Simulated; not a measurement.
# GdRh2Si2: the cost of one run

Method: DFT PBE+U (U_eff = 6 eV on Gd 4f), scalar-relativistic, plane waves, PAW.

## Step 1: Starting point

The structure is tetragonal, space group I4/mmm (No. 139). The conventional cell has a = 4.072 Å, b = 4.072 Å, c = 10.069 Å, α = 90.00°, β = 90.00°, γ = 90.00°. Around Gd (site symmetry 4/mmm) lie 8 Si at 3.13 Å and 8 Rh at 3.24 Å. Si (site symmetry 4mm) has 4 Rh at 2.40 Å and 1 Si at 2.48 Å and 4 Gd at 3.13 Å as nearest neighbours. Rh (site symmetry -4m2) has 4 Si at 2.40 Å as nearest neighbours.

As a file:

```cif
data_structure
_symmetry_space_group_name_H-M 'P 1'
_symmetry_Int_Tables_number 1
_cell_length_a 4.0724
_cell_length_b 4.0724
_cell_length_c 10.0689
_cell_angle_alpha 90.000
_cell_angle_beta 90.000
_cell_angle_gamma 90.000
_cell_volume 166.99
loop_
_atom_site_label
_atom_site_type_symbol
_atom_site_fract_x
_atom_site_fract_y
_atom_site_fract_z
_atom_site_occupancy
Gd1 Gd 0.00000 0.00000 0.00000 1
Si1 Si 0.00000 0.00000 0.62292 1
Si2 Si 0.00000 0.00000 0.37708 1
Rh1 Rh 0.00000 0.50000 0.25000 1
Rh2 Rh 0.50000 0.00000 0.25000 1
Gd2 Gd 0.50000 0.50000 0.50000 1
Si3 Si 0.50000 0.50000 0.12292 1
Si4 Si 0.50000 0.50000 0.87708 1
Rh3 Rh 0.50000 0.00000 0.75000 1
Rh4 Rh 0.00000 0.50000 0.75000 1
```

The moments start at Gd 7.84, -7.84 μB.

## Step 2: A single point with the electronic structure

File input.yaml:

```yaml
crystal:
  lattice:
    - [4.072409501, 0.0, 0.0]
    - [0.0, 4.072409501, 0.0]
    - [0.0, 0.0, 10.0689012514]
  atoms:
    - { symbol: Gd, position: [0.0, 0.0, 0.0], spin: 7.84 }
    - { symbol: Si, position: [0.0, 0.0, 0.6229160504] }
    - { symbol: Si, position: [0.0, 0.0, 0.3770839496] }
    - { symbol: Rh, position: [0.0, 0.5, 0.2500000001] }
    - { symbol: Rh, position: [0.5, 0.0, 0.2500000001] }
    - { symbol: Gd, position: [0.5, 0.5, 0.5], spin: -7.84 }
    - { symbol: Si, position: [0.5, 0.5, 1.1229160505] }
    - { symbol: Si, position: [0.5, 0.5, 0.8770839495] }
    - { symbol: Rh, position: [0.5, 1.0, 0.7499999999] }
    - { symbol: Rh, position: [1.0, 0.5, 0.7499999999] }
basis:
  ecutwfc: 420
  ecutrho_ratio: 4
kpoints:
  mp_grid: { grid: [10, 10, 4] }
  band_path:
    path:
      - [[0.0, 0.0, 0.0], [0.5, 0.5, 0.0], [0.5, 0.5, 0.5], [0.5, 0.0, 0.5], [0.0, 0.0, 0.0], [0.0, 0.0, 1.0], [0.4182084, 0.0, 1.0]]
      - [[0.5817916, 0.0, 0.0], [0.0, 0.0, 0.0]]
      - [[0.5, 0.5, 0.0], [0.5817916, 0.4182084, 0.0]]
      - [[0.4182084, 0.4182084, 1.0], [0.0, 0.0, 1.0]]
    npoints: 10
hamiltonian:
  xc: pbe
  hubbard: { sites: [{ species: Gd, l: f, u_eff: 6.0 }] }
scf:
  occupations: { method: gaussian, width: 0.05 }
  lower_state_search: "off"
  n_extra_bands: 49
output:
  forces: true
  stress: true
  eigenvalues: true
  populations: true
  hubbard: { sites: [{ species: Gd, l: f }] }
  dos: { projected: true, de: 0.02, nscf_kmesh: { grid: [15, 15, 6] } }
  bader: false
magnetization:
  spin_polarized: true
checkpoint:
  read: start.run
  write: ck
  compress: false
  write_wavefunctions: false
  write_every: 100000
```

start.run is the folder with the converged state of an earlier run on this cell.

Run with:

```sh
dft run input.yaml --threads 4 --pin off --max-ram 10240MiB --backend cpu --events-out ev --progress --plain --runs-dir out
```

Q: Estimate wall time and peak memory on 4 threads of Arm Neoverse V2, shared host.

About 2.4 min, with a peak of 4 GiB.
